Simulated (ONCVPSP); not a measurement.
# An ONCV potential for H, from input to tests

Do these settings give a usable potential? It is generated, then checked for transferability, scattering, ghosts and hardness.

The numbers are computed with ONCVPSP 4.0.1 (PBE, scalar-relativistic, spin-unpolarised reference atom).

## Step 1: Settings

The settings as typed:

```
element                 : hydrogen (H, Z = 1)
type                    : optimised norm-conserving Vanderbilt (ONCV)
frozen core             : none
valence charge          : 1
reference configuration : 1s1
partial waves           : 1s: rc 0.95 bohr, ncon 4, nbas 8, qcut 6.2 1/bohr, 1 projector; p scattering state at 0.26 Ha: rc 0.85 bohr, ncon 5, nbas 8, qcut 9 1/bohr, 1 projector
local potential         : polynomial inside 0.65 bohr (lpopt 5, dvloc0 0 Ha)
core correction         : not asked for
```

## Step 2: Generation

Input file H.dat:

```
# ATOM AND REFERENCE CONFIGURATION
# atsym  z   nc   nv     iexc    psfile
  H 1.00    0    1        4      upf
#
#   n    l    f
    1    0    1.00
#
# PSEUDOPOTENTIAL AND OPTIMIZATION
# lmax
    1
#
#   l,   rc,      ep,       ncon, nbas, qcut
    0    0.95    0.00    4    8    6.20
    1    0.85    0.26    5    8    9.00
#
# LOCAL POTENTIAL
# lloc, lpopt,  rc(5),   dvloc0
    4    5    0.65    0.00
#
# VANDERBILT-KLEINMAN-BYLANDER PROJECTORs
# l, nproj, debl
    0    1    3.60
    1    1    3.00
#
# MODEL CORE CHARGE
# icmod, fcfact, rcfact
    0    0.00    0.00
#
# LOG DERIVATIVE ANALYSIS
# epsh1, epsh2, depsh
   -2.00    5.00    0.02
#
# OUTPUT GRID
# rlmax, drl
    6.00    0.01
#
# TEST CONFIGURATIONS
# ncnf
    1
# nvcnf
#   n    l    f
    1
    1    0    0.50
#
```

Started as:

```
$ oncvpsp.x < H.dat > H.out
```

The output, H.out (without the consistency checks and plot data):

```text
ONCVPSP  (Optimized Norm-Conservinng Vanderbilt PSeudopotential)
scalar-relativistic version 4.0.1

#   n    l    f        energy (Ha)
    1    0    1.00    -2.3860194E-01

Reference configufation results
  iterations    22
  all-electron total energy (Ha)   -4.58934602D-01

Begin loop to  construct optimized pseudo wave functions
and semi-local pseudopoentials for all angular momenta

Calculating optimized projector #   1

 for l=   0

    Fraction of norm inside rc  0.269281
    Optimizing pswf for qcut=   6.22 a_B^-1,  ecut=  19.32 Ha
    Residual kinetic energy error=  6.35D-04 Ha

    Energy error per electron        Cutoff
         Ha          eV             Ha
         0.01000     0.27211        8.57
         0.00100     0.02721       17.38
         0.00010     0.00272       85.97
         0.00001     0.00027      184.34

   Wellstate for l =  1  n =  2
     eigenvalue =   0.2600
     asymptotic potential =   0.7600
     half-point radius =  4.8967

Calculating optimized projector #   1

 for l=   1

    Fraction of norm inside rc  0.007193
    Optimizing pswf for qcut=   8.98 a_B^-1,  ecut=  40.35 Ha
    Residual kinetic energy error=  6.45D-07 Ha

    Energy error per electron        Cutoff
         Ha          eV             Ha
         0.01000     0.27211        1.39
         0.00100     0.02721        3.66
         0.00010     0.00272        9.66
         0.00001     0.00027       21.57

Construct Vanderbilt / Kleinmman-Bylander projectors

Pseudoatom total energy   -0.458622

Diagnostic tests using Vanderbilt-Kleinman-Bylander pseudopotentials
  1 or more projectors used as specified by nproj input data

   l    rcore       rmatch      e in        delta e   norm test  slope test

   0   0.9502639   0.9791160  -0.2386019  -0.0000025   0.9999985   0.9999519

   1   0.8532584   0.8791652   0.2600000   0.0000098   1.0000005   1.0000005

 Testing for bound ghosts
   n   l    E NL Schr. Eq   E Basis Diag.   E Cutoff

   1   0       -0.238604       -0.126363    206.54

 Testing for highly-localized positive-energy ghosts
       l    <radius>/rc     E Basis Diag.   E Cutoff

Test configuration 0

   n   l     f        eae           eps        diff
   1   0  1.0000   -0.23860194   -0.23860443   -2.48D-06

    Total energies and differences
      AE_ref= -4.58934602D-01  AE_tst= -4.58934602D-01  dif=  0.00D+00
      PS_ref= -4.58621750D-01  PS_tst= -4.58621750D-01  dif=  2.22D-15
      PSP excitation error= -2.22D-15

Test configuration 1

   n   l     f        eae           eps        diff
   1   0  0.5000   -0.46601318   -0.46581086    2.02D-04

    Total energies and differences
      AE_ref= -4.58934602D-01  AE_tst= -2.83946893D-01  dif=  1.75D-01
      PS_ref= -4.58621750D-01  PS_tst= -2.83669492D-01  dif=  1.75D-01
      PSP excitation error=  3.54D-05
```

It took 0.98 s on 1 thread of AMD EPYC 9R14, shared host.

Partial waves on a coarse radial grid (AE all-electron, PS pseudo):

```tsv
r (bohr)	1s AE	1s PS
0.047	0.0861	0.0696
0.095	0.1657	0.1401
0.142	0.2360	0.2076
0.190	0.3007	0.2739
0.237	0.3575	0.3349
0.285	0.4094	0.3925
0.332	0.4546	0.4437
0.380	0.4956	0.4908
0.427	0.5310	0.5321
0.475	0.5627	0.5691
0.522	0.5898	0.6002
0.570	0.6137	0.6263
0.617	0.6337	0.6461
0.665	0.6510	0.6612
0.712	0.6652	0.6721
0.760	0.6770	0.6807
0.807	0.6861	0.6876
0.855	0.6933	0.6937
0.902	0.6984	0.6984
0.950	0.7018	0.7018
0.997	0.7034	0.7034
1.045	0.7036	0.7036
1.092	0.7024	0.7024
1.140	0.7000	0.7000
1.187	0.6965	0.6965
1.235	0.6920	0.6920
```

## Step 3: The configuration tests of the same run

The tests as a table, with energies relative to 1s1.

```tsv
valence configuration	charge	ΔE all-electron (eV)	error AE − PS (meV)
1s0.5	+0.5	4.762	+1.0
```

## Step 4: Logarithmic derivatives

Taken from the files of the generation run. The phase is arctan(r·R′/R) of the radial function R, unwrapped, with energies in Ha. A pole is an energy at which the radial function vanishes at the test radius. The pseudo phase is shifted by a multiple of π to meet the all-electron one at the reference energy. Levels narrower than the energy grid can be missing from the poles. The last column is the largest difference on the grid between −0.5 and +0.5 Ha.

| channel | radius (bohr) | reference (Ha) | poles AE | poles PS | window around the reference with phases within 0.05 rad (Ha) | largest difference near zero (rad) |
| --- | --- | --- | --- | --- | --- | --- |
| s | 0.96 | -0.24 | 2.94 | 2.99 | the whole range | 0.000 |
| p | 0.86 | 0.26 | none | none | the whole range | 0.000 |

Phases (rad) along the scan:

```tsv
E (Ha)	s AE	s PS	p AE	p PS
-1.98	0.389	0.390	0.893	0.893
-1.62	0.188	0.190	0.850	0.850
-1.26	-0.053	-0.052	0.800	0.800
-0.90	-0.316	-0.315	0.744	0.744
-0.54	-0.569	-0.569	0.678	0.678
-0.18	-0.788	-0.788	0.602	0.602
0.18	-0.964	-0.964	0.513	0.513
0.54	-1.104	-1.103	0.411	0.411
0.90	-1.214	-1.213	0.294	0.295
1.26	-1.303	-1.301	0.163	0.163
1.62	-1.376	-1.374	0.020	0.020
1.98	-1.438	-1.435	-0.132	-0.132
2.34	-1.492	-1.488	-0.284	-0.284
2.70	-1.541	-1.536	-0.432	-0.431
3.06	-1.586	-1.579	-0.569	-0.568
3.42	-1.629	-1.621	-0.692	-0.691
3.78	-1.671	-1.661	-0.800	-0.799
4.14	-1.714	-1.700	-0.894	-0.893
4.50	-1.759	-1.741	-0.975	-0.975
4.86	-1.807	-1.785	-1.046	-1.045
```

## Step 5: Convergence and ghost test

Read off the output, the cutoffs (Ha) at which the residual kinetic energy of the hardest occupied pseudo-wave falls to 1 and 0.1 mHa per electron: 17 Ha and 86 Ha.

The program's own ghost test: no bound ghost flagged; no localised positive-energy state flagged.

Cutoff (Ha) at which the first wave of each channel reaches a given error (Ha per electron):

```tsv
error	s	p
1.0e-02	8.6	1.4
3.2e-03	13.0	2.1
1.0e-03	17.4	3.7
3.2e-04	23.7	6.0
1.0e-04	86.0	9.7
3.2e-05	163.8	14.7
1.0e-05	184.3	21.6
```

## Step 6: Summary of results

| quantity | value |
| --- | --- |
| cutoffs for 1 and 0.1 mHa per electron, occupied waves | 17 Ha and 86 Ha |
| bound ghosts | none found |
| GHOST(+) flags | none at low energy |
| largest test error (AE − PS) | +1.0 meV, for 1s0.5 |
| largest phase difference near zero energy, channels read | 0.000 rad |

In words: The worst unpolarised test, 1s0.5, is off by 1.0 meV on 4.8 eV; by total energies transferability rates as very good. It counts as soft on the atom at that tolerance, with 17 Ha needed at the looser tolerance. The tighter tolerance needs 86 Ha, and converged work needs a cutoff nearer that. No bound ghost shows below the valence levels. Near zero energy the phases of the channels with partial waves agree within 0.001 rad.
